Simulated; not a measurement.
# B2O: a trial structure relaxed, part 2 of 3

Aim: relax B2O from this start, Ti2Pd type (I4/mmm, No. 139), and see where it ends.

DFT PBE, scalar-relativistic, plane waves, PAW.

## (4) The relaxation (candidate A)

input.yaml reads:

```yaml
crystal:
  lattice:
    - [-1.1569236208, 1.1569236208, 3.6217912485]
    - [1.1569236208, -1.1569236208, 3.6217912485]
    - [1.1569236208, 1.1569236208, -3.6217912485]
  atoms:
    - { symbol: B, position: [0.3172419926, 0.3172419926, 0.0] }
    - { symbol: B, position: [0.6827580074, 0.6827580074, 0.0] }
    - { symbol: O, position: [0.0, 0.0, 0.0] }
basis:
  ecutwfc: 420
kpoints:
  mp_grid: { grid: [28, 28, 28] }
hamiltonian:
  xc: pbe
scf:
  occupations: { method: gaussian, width: 0.1 }
output:
  forces: true
  stress: true
  eigenvalues: true
relax:
  adjacent_minimum: "off"
  f_tol: 0.01
  max_steps: 80
  cell: { stress_tol: 0.05 }
```

Run with:

```console
$ dft run input.yaml --threads 1 --pin off --max-ram 2560MiB --backend cpu --events-out ev --progress --plain --runs-dir out
```

What it wrote:

```text
Warning: RAYON_NUM_THREADS=1 ignored (pool sized by the plan → 1); use --threads N
basis.fft_grid_basis auto: the FFT boxes are laid along the combinations [[1, 0, 1], [0, 1, 1], [0, 0, 1]] of the cell's own vectors, 2.314, 2.314 and 3.974 Å long. The dense box has 16×16×27 points. Along the cell's own vectors, as sized, it would have 27×27×27, 2.85 times as many. Of the 16 symmetry operations that the crystal satisfies within crystal.symmetry.tolerance (time reversal apart; of a slab, those that keep its plane) the dense box along the cell's own vectors carries 16, and the one as laid loses 12 of those. basis.fft_grid_basis: typed keeps the cell's own vectors: state it where this run's energies or levels are differenced outside the engine with another run's, or held beside a run that keeps those vectors.
Engine: dft, x86_64-unknown-linux-gnu
Pseudopotentials: kind: paw
Pseudopotential: B, paw, valence charge 3, recommended cutoff 420 eV (normal), B.paw
Pseudopotential: O, paw, valence charge 6, recommended cutoff 420 eV (normal), O.paw
Functional definition: PBE
  parameter kappa = 0.804
  parameter beta = 0.06672455060314922
  exchange = pbe_x(kappa = kappa, mu = beta*pi^2/3)
  correlation = pbe_c(beta = beta)
Crystal: 3 atoms, lattice volume = 19.391 Å³
Basis set: ecut = 420 eV, 385 PW (Γ), FFT grids on a1+a3, a2+a3, a3, exchange–correlation on 32×32×54 points (8 copies of the dense FFT grid, shifted against one another)
Bands: 10, of which v1, the nominal top of the filled ones, is band 6 counted from 1 (5 counted from 0)
Symmetry: 16 space group operations
Space group: I4/mmm (ITA 139), of the structure as read, at distance tolerance 2.7e-5 Å
k-points: 1639 of 21952
Non-local potential: B, projectors of the file, l = 0: 2, l = 1: 2, l = 2: 1
Non-local potential: O, projectors of the file, l = 0: 2, l = 1: 2, l = 2: 1
PAW form: soft (Blöchl's): semilocal exchange-correlation on the pseudo side does not see the compensation charge
PAW one-centre angular grid: B, 110 points (default); XC on 64 Gauss nodes
PAW one-centre angular grid: O, 110 points (default); XC on 64 Gauss nodes
Initial density: superposition of atomic densities (neutral atoms: chi_scale 0, normalization atom), corrected by the library's trained network
Initial wavefunctions: pseudopotential atomic-orbital guess
Functional: x = pbe(κ = 0.804, μ = 0.2195149727645171), c = pbe(β = 0.06672455060314922)
SCF iter   1: F=—  HF=-872.938095 eV  |F-HF|=—  |Δ(HF+E_count)|=         —  Δρ=1.27e-2  dr2=2.91e-2  ethr=1.77e-3  ⟨swp⟩=4.9  Hψ=99176  notcnv=0
preconditioner: auto → none  [metal: Δε(μ)=0.002 eV  Ē_g=12.829 eV  σ=0.100 eV  W_gap=0.01  n_scr=2 (ndim 8)  ℏωp=29.2 eV  f_vac=0.000  D(μ)=0.40/eV (n_scr^D=2)  sad-step TF]
SCF iter   2: F=—  HF=-872.936065 eV  |F-HF|=—  |Δ(HF+E_count)|=   2.03e-3  Δρ=8.14e-3  dr2=1.58e-2  ethr=2.42e-4  ⟨swp⟩=1.0  Hψ=29502  notcnv=0
SCF iter   3: F=—  HF=-872.933002 eV  |F-HF|=—  |Δ(HF+E_count)|=   3.06e-3  Δρ=1.12e-3  dr2=1.38e-4  ethr=1.31e-4  ⟨swp⟩=1.6  Hψ=19082  notcnv=0
SCF iter   4: F=—  HF=-872.932985 eV  |F-HF|=—  |Δ(HF+E_count)|=   1.69e-5  Δρ=2.17e-4  dr2=9.32e-6  ethr=1.15e-6  ⟨swp⟩=2.3  Hψ=23599  notcnv=0
SCF iter   5: F=—  HF=-872.932961 eV  |F-HF|=—  |Δ(HF+E_count)|=   2.38e-5  Δρ=2.48e-5  dr2=4.76e-8  ethr=7.76e-8  ⟨swp⟩=2.6  Hψ=26582  notcnv=0
SCF iter   6: F=-872.932961 eV  HF=-872.932961 eV  |F-HF|=6.95e-10  |Δ(HF+E_count)|=   2.25e-8  Δρ=4.92e-6  dr2=2.39e-9  ethr=3.97e-10  ⟨swp⟩=2.4  Hψ=59985  notcnv=0
the search or the solves at the SCF's close seem to have found levels that the self-consistency loop had missed (the run counts 1). By its estimate they hold under 1e-12 electrons; where the run keeps them, the occupations were computed again with them
SCF 1 converged in 6 iterations: F = -872.932961 eV  dr2 = 2.39e-9
relax step   1: F+E_penalty+E_count = -872.93296081 eV  Δ(F+E_penalty+E_count) = +0.000e0 eV  max|allowed force component| = 1.985e-2 eV/Å  Δτ_max = 0.0000 Å  P = +0.373 GPa  Ω = 19.391 Å³  (6 SCF iters, dr2 threshold 1.00e-7 eV, accepted)
Crystal: 3 atoms, lattice volume = 19.412 Å³
Initial density: handed on by an earlier stage of this run
Initial wavefunctions: those handed on with the density
iter 1 solved again at ethr=1.50e-7 eV; its pass at ethr=3.10e-3 eV (dr2=1.80e-5 eV) is discarded
SCF iter   1: F=—  HF=-872.932980 eV  |F-HF|=—  |Δ(HF+E_count)|=         —  Δρ=3.71e-4  dr2=1.91e-5  ethr=1.50e-7  ⟨swp⟩=2.2  Hψ=116279  notcnv=0
preconditioner: auto → none  [metal: Δε(μ)=0.012 eV  Ē_g=12.755 eV  σ=0.100 eV  W_gap=0.07  n_scr=2 (ndim 8)  ℏωp=29.2 eV  f_vac=0.000  D(μ)=0.40/eV (n_scr^D=2)]
SCF iter   2: F=—  HF=-872.932954 eV  |F-HF|=—  |Δ(HF+E_count)|=   2.64e-5  Δρ=1.73e-4  dr2=3.61e-6  ethr=1.50e-7  ⟨swp⟩=1.0  Hψ=16803  notcnv=0
iter 3 did not close the SCF: its close was put off for the readings that it lacked (scf_convergence_deferred on its scf_iter line)
SCF iter   3: F=-872.932953 eV  HF=-872.932953 eV  |F-HF|=4.62e-8  |Δ(HF+E_count)|=   8.03e-7  Δρ=1.87e-5  dr2=7.01e-8  ethr=3.00e-8  ⟨swp⟩=1.1  Hψ=17307  notcnv=0
iter 4 did not close the SCF: its close was put off for the readings that it lacked (scf_convergence_deferred on its scf_iter line)
SCF iter   4: F=-872.932953 eV  HF=-872.932953 eV  |F-HF|=1.13e-9  |Δ(HF+E_count)|=   2.72e-8  Δρ=3.67e-6  dr2=2.11e-9  ethr=5.84e-10  ⟨swp⟩=2.3  Hψ=24354  notcnv=0
iter 5 did not close the SCF: its close was put off for the readings that it lacked (scf_convergence_deferred on its scf_iter line)
SCF iter   5: F=-872.932953 eV  HF=-872.932953 eV  |F-HF|=2.21e-11  |Δ(HF+E_count)|=  6.20e-11  Δρ=6.37e-7  dr2=4.43e-11  ethr=1.76e-11  ⟨swp⟩=2.0  Hψ=22147  notcnv=0
SCF iter   6: F=-872.932953 eV  HF=-872.932953 eV  |F-HF|=3.41e-13  |Δ(HF+E_count)|=  2.05e-12  Δρ=9.40e-8  dr2=1.12e-12  ethr=1.00e-12  ⟨swp⟩=1.0  Hψ=39404  notcnv=0
SCF 2 converged in 6 iterations: F = -872.932953 eV  dr2 = 1.12e-12
relax step   2: F+E_penalty+E_count = -872.93295274 eV  Δ(F+E_penalty+E_count) = +8.068e-6 eV  max|allowed force component| = 5.456e-3 eV/Å  Δτ_max = 0.0006 Å  P = +0.140 GPa  Ω = 19.412 Å³  energy of the carried Pulay correction = -1.008e-4 eV  (6 SCF iters, dr2 threshold 3.00e-7 eV, accepted)
Crystal: 3 atoms, lattice volume = 19.418 Å³
iter 1 solved again at ethr=4.89e-9 eV; its pass at ethr=3.10e-3 eV (dr2=5.86e-7 eV) is discarded
SCF iter   1: F=—  HF=-872.932956 eV  |F-HF|=—  |Δ(HF+E_count)|=         —  Δρ=5.55e-5  dr2=5.56e-7  ethr=4.89e-9  ⟨swp⟩=2.2  Hψ=116215  notcnv=0
preconditioner: auto → none  [metal: Δε(μ)=0.015 eV  Ē_g=12.750 eV  σ=0.100 eV  W_gap=0.08  n_scr=2 (ndim 8)  ℏωp=29.2 eV  f_vac=0.000  D(μ)=0.40/eV (n_scr^D=2)]
iter 2 did not close the SCF: its close was put off for the readings that it lacked (scf_convergence_deferred on its scf_iter line)
SCF iter   2: F=-872.932934 eV  HF=-872.932934 eV  |F-HF|=4.10e-8  |Δ(HF+E_count)|=   2.25e-5  Δρ=2.21e-5  dr2=6.51e-8  ethr=4.64e-9  ⟨swp⟩=2.0  Hψ=25195  notcnv=0
iter 3 did not close the SCF: its close was put off for the readings that it lacked (scf_convergence_deferred on its scf_iter line)
SCF iter   3: F=-872.932934 eV  HF=-872.932934 eV  |F-HF|=1.08e-9  |Δ(HF+E_count)|=   1.52e-8  Δρ=4.31e-6  dr2=2.42e-9  ethr=5.43e-10  ⟨swp⟩=1.8  Hψ=20854  notcnv=0
iter 4 did not close the SCF: its close was put off for the readings that it lacked (scf_convergence_deferred on its scf_iter line)
SCF iter   4: F=-872.932934 eV  HF=-872.932934 eV  |F-HF|=6.59e-12  |Δ(HF+E_count)|=  1.46e-10  Δρ=5.37e-7  dr2=1.71e-11  ethr=2.01e-11  ⟨swp⟩=2.1  Hψ=25964  notcnv=0
iter 5 did not close the SCF: its close was put off for the readings that it lacked (scf_convergence_deferred on its scf_iter line)
SCF iter   5: F=-872.932934 eV  HF=-872.932934 eV  |F-HF|=0.00e0  |Δ(HF+E_count)|=  7.96e-12  Δρ=5.22e-8  dr2=3.45e-13  ethr=1.00e-12  ⟨swp⟩=1.0  Hψ=16390  notcnv=0
SCF iter   6: F=-872.932934 eV  HF=-872.932934 eV  |F-HF|=0.00e0  |Δ(HF+E_count)|=  2.27e-13  Δρ=7.15e-9  dr2=4.43e-15  ethr=1.00e-12  ⟨swp⟩=1.0  Hψ=39336  notcnv=0
SCF 3 converged in 6 iterations: F = -872.932934 eV  dr2 = 4.43e-15
relax step   3: F+E_penalty+E_count = -872.93293360 eV  Δ(F+E_penalty+E_count) = +1.914e-5 eV  max|allowed force component| = 6.590e-3 eV/Å  Δτ_max = 0.0002 Å  P = +0.069 GPa  Ω = 19.418 Å³  energy of the carried Pulay correction = -1.312e-4 eV  (6 SCF iters, dr2 threshold 1.25e-7 eV, accepted)
Crystal: 3 atoms, lattice volume = 19.422 Å³
iter 1 solved again at ethr=7.55e-9 eV; its pass at ethr=3.10e-3 eV (dr2=9.06e-7 eV) is discarded
SCF iter   1: F=—  HF=-872.932948 eV  |F-HF|=—  |Δ(HF+E_count)|=         —  Δρ=8.82e-5  dr2=9.54e-7  ethr=7.55e-9  ⟨swp⟩=2.2  Hψ=116840  notcnv=0
preconditioner: auto → none  [metal: Δε(μ)=0.010 eV  Ē_g=12.746 eV  σ=0.100 eV  W_gap=0.06  n_scr=2 (ndim 8)  ℏωp=29.2 eV  f_vac=0.000  D(μ)=0.40/eV (n_scr^D=2)]
SCF iter   2: F=—  HF=-872.932925 eV  |F-HF|=—  |Δ(HF+E_count)|=   2.25e-5  Δρ=3.79e-5  dr2=1.36e-7  ethr=7.55e-9  ⟨swp⟩=1.0  Hψ=16437  notcnv=0
iter 3 did not close the SCF: its close was put off for the readings that it lacked (scf_convergence_deferred on its scf_iter line)
SCF iter   3: F=-872.932925 eV  HF=-872.932925 eV  |F-HF|=2.84e-10  |Δ(HF+E_count)|=   3.67e-9  Δρ=5.51e-6  dr2=2.59e-9  ethr=1.13e-9  ⟨swp⟩=1.3  Hψ=17758  notcnv=0
iter 4 did not close the SCF: its close was put off for the readings that it lacked (scf_convergence_deferred on its scf_iter line)
SCF iter   4: F=-872.932925 eV  HF=-872.932925 eV  |F-HF|=3.47e-11  |Δ(HF+E_count)|=  4.63e-10  Δρ=1.10e-6  dr2=1.38e-10  ethr=2.16e-11  ⟨swp⟩=2.5  Hψ=25878  notcnv=0
iter 5 did not close the SCF: its close was put off for the readings that it lacked (scf_convergence_deferred on its scf_iter line)
SCF iter   5: F=-872.932925 eV  HF=-872.932925 eV  |F-HF|=1.14e-12  |Δ(HF+E_count)|=  2.50e-11  Δρ=1.83e-7  dr2=3.50e-12  ethr=1.15e-12  ⟨swp⟩=2.1  Hψ=25256  notcnv=0
SCF iter   6: F=-872.932925 eV  HF=-872.932925 eV  |F-HF|=3.41e-13  |Δ(HF+E_count)|=  3.41e-13  Δρ=1.39e-8  dr2=5.12e-14  ethr=1.00e-12  ⟨swp⟩=1.0  Hψ=39336  notcnv=0
SCF 4 converged in 6 iterations: F = -872.932925 eV  dr2 = 5.12e-14
relax step   4: F+E_penalty+E_count = -872.93292518 eV  Δ(F+E_penalty+E_count) = +8.414e-6 eV  max|allowed force component| = 1.062e-3 eV/Å  Δτ_max = 0.0009 Å  P = +0.060 GPa  Ω = 19.422 Å³  energy of the carried Pulay correction = -1.502e-4 eV  (6 SCF iters, dr2 threshold 2.86e-8 eV, accepted)
Crystal: 3 atoms, lattice volume = 19.429 Å³
iter 1 solved again at ethr=3.25e-9 eV; its pass at ethr=3.10e-3 eV (dr2=3.91e-7 eV) is discarded
SCF iter   1: F=—  HF=-872.932920 eV  |F-HF|=—  |Δ(HF+E_count)|=         —  Δρ=3.87e-5  dr2=3.53e-7  ethr=3.25e-9  ⟨swp⟩=2.2  Hψ=116403  notcnv=0
preconditioner: auto → none  [metal: Δε(μ)=0.008 eV  Ē_g=12.743 eV  σ=0.100 eV  W_gap=0.05  n_scr=2 (ndim 8)  ℏωp=29.2 eV  f_vac=0.000  D(μ)=0.39/eV (n_scr^D=2)]
SCF iter   2: F=—  HF=-872.932898 eV  |F-HF|=—  |Δ(HF+E_count)|=   2.26e-5  Δρ=1.69e-5  dr2=5.26e-8  ethr=2.94e-9  ⟨swp⟩=2.0  Hψ=26201  notcnv=0
iter 3 did not close the SCF: its close was put off for the readings that it lacked (scf_convergence_deferred on its scf_iter line)
SCF iter   3: F=-872.932898 eV  HF=-872.932898 eV  |F-HF|=5.28e-10  |Δ(HF+E_count)|=   7.32e-9  Δρ=3.49e-6  dr2=1.85e-9  ethr=4.39e-10  ⟨swp⟩=1.7  Hψ=20878  notcnv=0
iter 4 did not close the SCF: its close was put off for the readings that it lacked (scf_convergence_deferred on its scf_iter line)
SCF iter   4: F=-872.932898 eV  HF=-872.932898 eV  |F-HF|=5.12e-12  |Δ(HF+E_count)|=  9.29e-11  Δρ=4.21e-7  dr2=9.75e-12  ethr=1.54e-11  ⟨swp⟩=2.1  Hψ=25952  notcnv=0
iter 5 did not close the SCF: its close was put off for the readings that it lacked (scf_convergence_deferred on its scf_iter line)
SCF iter   5: F=-872.932898 eV  HF=-872.932898 eV  |F-HF|=0.00e0  |Δ(HF+E_count)|=  6.71e-12  Δρ=3.59e-8  dr2=1.56e-13  ethr=1.00e-12  ⟨swp⟩=1.0  Hψ=16390  notcnv=0
iter 6 did not close the SCF: its close was put off for the readings that it lacked (scf_convergence_deferred on its scf_iter line)
SCF iter   6: F=-872.932898 eV  HF=-872.932898 eV  |F-HF|=0.00e0  |Δ(HF+E_count)|=    0.00e0  Δρ=6.36e-9  dr2=3.68e-15  ethr=1.00e-12  ⟨swp⟩=1.0  Hψ=16390  notcnv=0
SCF iter   7: F=-872.932898 eV  HF=-872.932898 eV  |F-HF|=1.14e-13  |Δ(HF+E_count)|=    0.00e0  Δρ=7.87e-10  dr2=7.55e-17  ethr=1.00e-12  ⟨swp⟩=1.0  Hψ=39336  notcnv=0
SCF 5 converged in 7 iterations: F = -872.932898 eV  dr2 = 7.55e-17
relax step   5: F+E_penalty+E_count = -872.93289765 eV  Δ(F+E_penalty+E_count) = +2.754e-5 eV  max|allowed force component| = 4.925e-4 eV/Å  Δτ_max = 0.0003 Å  P = -0.003 GPa  Ω = 19.429 Å³  energy of the carried Pulay correction = -1.800e-4 eV  (7 SCF iters, dr2 threshold 1.79e-8 eV, accepted)
Initial wavefunctions: pseudopotential atomic-orbital guess (no wavefunctions were taken with the density)
iter 1 solved again at ethr=9.57e-9 eV; its pass at ethr=3.10e-3 eV (dr2=1.15e-6 eV) is discarded
SCF iter   1: F=—  HF=-872.933086 eV  |F-HF|=—  |Δ(HF+E_count)|=         —  Δρ=1.57e-5  dr2=7.23e-9  ethr=9.57e-9  ⟨swp⟩=2.9  Hψ=145000  notcnv=0
preconditioner: auto → none  [metal: Δε(μ)=0.008 eV  Ē_g=12.742 eV  σ=0.100 eV  W_gap=0.04  n_scr=2 (ndim 8)  ℏωp=29.2 eV  f_vac=0.000  D(μ)=0.39/eV (n_scr^D=2)]
SCF iter   2: F=—  HF=-872.933063 eV  |F-HF|=—  |Δ(HF+E_count)|=   2.25e-5  Δρ=7.27e-6  dr2=1.20e-9  ethr=6.03e-11  ⟨swp⟩=2.0  Hψ=26240  notcnv=0
SCF iter   3: F=—  HF=-872.933063 eV  |F-HF|=—  |Δ(HF+E_count)|=   3.20e-9  Δρ=1.09e-6  dr2=4.18e-11  ethr=9.99e-12  ⟨swp⟩=2.0  Hψ=25687  notcnv=0
iter 4 did not close the SCF: its close was put off for the readings that it lacked (scf_convergence_deferred on its scf_iter line)
SCF iter   4: F=-872.933063 eV  HF=-872.933063 eV  |F-HF|=3.41e-13  |Δ(HF+E_count)|=  8.48e-11  Δρ=1.22e-7  dr2=1.75e-12  ethr=1.00e-12  ⟨swp⟩=2.0  Hψ=26145  notcnv=0
iter 5 did not close the SCF: its close was put off for the readings that it lacked (scf_convergence_deferred on its scf_iter line)
SCF iter   5: F=-872.933063 eV  HF=-872.933063 eV  |F-HF|=0.00e0  |Δ(HF+E_count)|=  9.09e-13  Δρ=2.72e-8  dr2=1.23e-13  ethr=1.00e-12  ⟨swp⟩=1.0  Hψ=16390  notcnv=0
iter 6 did not close the SCF: its close was put off for the readings that it lacked (scf_convergence_deferred on its scf_iter line)
SCF iter   6: F=-872.933063 eV  HF=-872.933063 eV  |F-HF|=0.00e0  |Δ(HF+E_count)|=    0.00e0  Δρ=2.58e-9  dr2=9.06e-16  ethr=1.00e-12  ⟨swp⟩=1.0  Hψ=16390  notcnv=0
iter 7 did not close the SCF: its close was put off for the readings that it lacked (scf_convergence_deferred on its scf_iter line)
SCF iter   7: F=-872.933063 eV  HF=-872.933063 eV  |F-HF|=2.27e-13  |Δ(HF+E_count)|=    0.00e0  Δρ=6.09e-10  dr2=1.91e-17  ethr=1.00e-12  ⟨swp⟩=1.0  Hψ=16390  notcnv=0
SCF iter   8: F=-872.933063 eV  HF=-872.933063 eV  |F-HF|=1.14e-13  |Δ(HF+E_count)|=    0.00e0  Δρ=8.80e-11  dr2=9.19e-19  ethr=1.00e-12  ⟨swp⟩=1.1  Hψ=39564  notcnv=0
SCF 6 converged in 8 iterations: F = -872.933063 eV  dr2 = 9.19e-19
relax step   6: F+E_penalty+E_count = -872.93306333 eV  Δ(F+E_penalty+E_count) = -1.657e-4 eV  max|allowed force component| = 5.980e-4 eV/Å  Δτ_max = 0.0000 Å  P = +0.015 GPa  Ω = 19.429 Å³  stress off target by 3.28e-2 GPa  SCF on the basis re-selected at this cell (its energy is not comparable with the rows above)  (8 SCF iters)
basis re-selected at this cell: Δ(F+E_penalty+E_count) = -1.657e-4 eV, ΔP = +0.018 GPa vs the last step (what re-selecting the basis moved, of the pressure what is left beyond the Pulay correction that the steps carried, after the strain that the cell walked since its last selection, with what the two solves' SCF thresholds leave and, on support functions, any second-order correction that the steps lacked; it is no measure of the basis error at this ecutwfc). This SCF's stress stands 3.28e-2 GPa from its target on what of the cell is left free (relax.cell.stress_tol is 5.00e-2 GPa) and its largest allowed force component is 5.98e-4 eV/Å (relax.f_tol is 1.00e-2 eV/Å): within both
SCF converged after 8 iterations
Free energy (F): -872.933063 eV
Harris-Foulkes:  -872.933063 eV  (|F-HF|=1.14e-13)
Internal energy: -872.931090 eV  (E = F + TS)
E sigma→0 (E₀):  -872.932077 eV
Entropy (-TS):   -0.001973 eV (-0.658 meV/atom)
Fermi energy:    12.008848 eV
--- Per-component energies (eV) ---
  E_band       = 42.876915
  E_kinetic    = 264.651177
  E_local      = -291.658703  (includes V_loc(G=0)·N_el)
  E_nonlocal   = 71.500818
  E_hartree    = 103.045423
  E_xc         = -136.128641
  E_vxc        = -168.206367  (∫ρ·V_xc dr)
  E_paw        = -313.754429  (= ΣΔE_a)
  E_vpaw       = -39.503206  (= ΣTr[D̂ρ^β])
  E_aug_tail   = 0.002350  (compensation charges beyond the density's cutoff)
  E_ewald      = -570.589086
  E_smearing   = -0.001973  (= −TS)
  E_closure    = 0.000000  (closes the sum)
  Σ components = -872.933063   (vs F -872.933063, Δ=0.00e0)
--- Forces (eV/Å), atoms counted from 1 ---
  atom   1  B     -0.00000000     0.00000000    -0.00059799
  atom   2  B      0.00000000     0.00000000     0.00059799
  atom   3  O     -0.00000000     0.00000000    -0.00000000
  max |Σ_I F_I| component: 4.16e-17 eV/Å
--- Stress (GPa, compression-positive) ---
        0.032770       0.000000       0.000000
        0.000000       0.032770       0.000000
        0.000000       0.000000      -0.019843
  P = ⅓ Tr σ = 0.0152 GPa (0.152 kbar)
--- Band table (eV; the first three rows and the last of 1639) ---
  k-point 0: bands = ["-10.1118", "-0.8453", "2.4334", "10.2019", "10.2019", "14.1878", "14.4110", "14.4110", "16.7462", "24.5979"]
  k-point 1: bands = ["-10.0667", "-0.8014", "2.4789", "9.9613", "10.1168", "14.1426", "14.3211", "14.4419", "16.7462", "24.4338"]
  k-point 2: bands = ["-9.9321", "-0.6708", "2.6146", "9.3869", "9.8711", "13.4377", "14.0769", "15.0473", "16.7317", "24.0367"]
  k-point 1638: bands = ["-9.5051", "-4.1192", "8.8151", "9.6462", "9.6462", "10.4730", "15.7986", "15.7986", "18.8381", "23.0570"]
--- Relaxed structure (5 steps of the walk, 5 accepted, 1 SCFs on fresh bases) ---
  F+E_penalty+E_count = -872.93306333 eV   max|allowed force component| = 5.980e-4 eV/Å   (the final SCF, on the basis selected at the relaxed cell)
  cell:  # Å, volume = 19.4287 Å³
    - [-1.1572857939628802, 1.1572857939628802, 3.6266245932457455]
    - [1.1572857939628802, -1.1572857939628802, 3.6266245932457455]
    - [1.1572857939628802, 1.1572857939628802, -3.6266245932457455]
  atoms:
    - { symbol: B, position: [0.3169730715785645, 0.3169730715785645, 6.759494251600396e-36] }
    - { symbol: B, position: [0.6830269284214356, 0.6830269284214356, 8.753706558390742e-36] }
    - { symbol: O, position: [1.1225821334966535e-20, 1.1225821334966532e-20, -2.4276864825549764e-35] }
```

Wall time 68 s (1 thread of Intel Xeon 6975P-C (Granite Rapids), shared host); peak memory 0.71 GiB.

Relaxation path:

```
step  E - E(step 1) (eV/cell)  largest force component (eV/Å)  pressure (GPa)  volume (Å³)
   1                   0.0000                          0.0198            0.37        19.39
   2                   0.0000                          0.0055            0.14        19.41
   3                   0.0000                          0.0066            0.07        19.42
   4                   0.0000                          0.0011            0.06        19.42
   5                   0.0001                          0.0005            0.00        19.43
   6                  -0.0001                          0.0006            0.02        19.43
```

Step 1 is the start. Step 6 repeats the geometry before it on a plane-wave basis chosen anew for that cell, so its energy need not be comparable with the rows above.

Lengths and angles in the start's conventional setting:

|  | before | after | change |
| --- | --- | --- | --- |
| a (Å) | 2.314 | 2.315 | 0.0 % |
| b (Å) | 2.314 | 2.315 | 0.0 % |
| c (Å) | 7.244 | 7.253 | +0.1 % |
| volume (Å³/atom) | 6.46 | 6.48 | +0.2 % |
| shortest distance (Å) | 1.904 | 1.903 | 0.0 % |
| space group (0.01 Å) | I4/mmm | I4/mmm | same |

Forces and stress were held to the start's 16 operations: a distortion of lower symmetry was not tested.

(Part 2 of 3 ends here.)
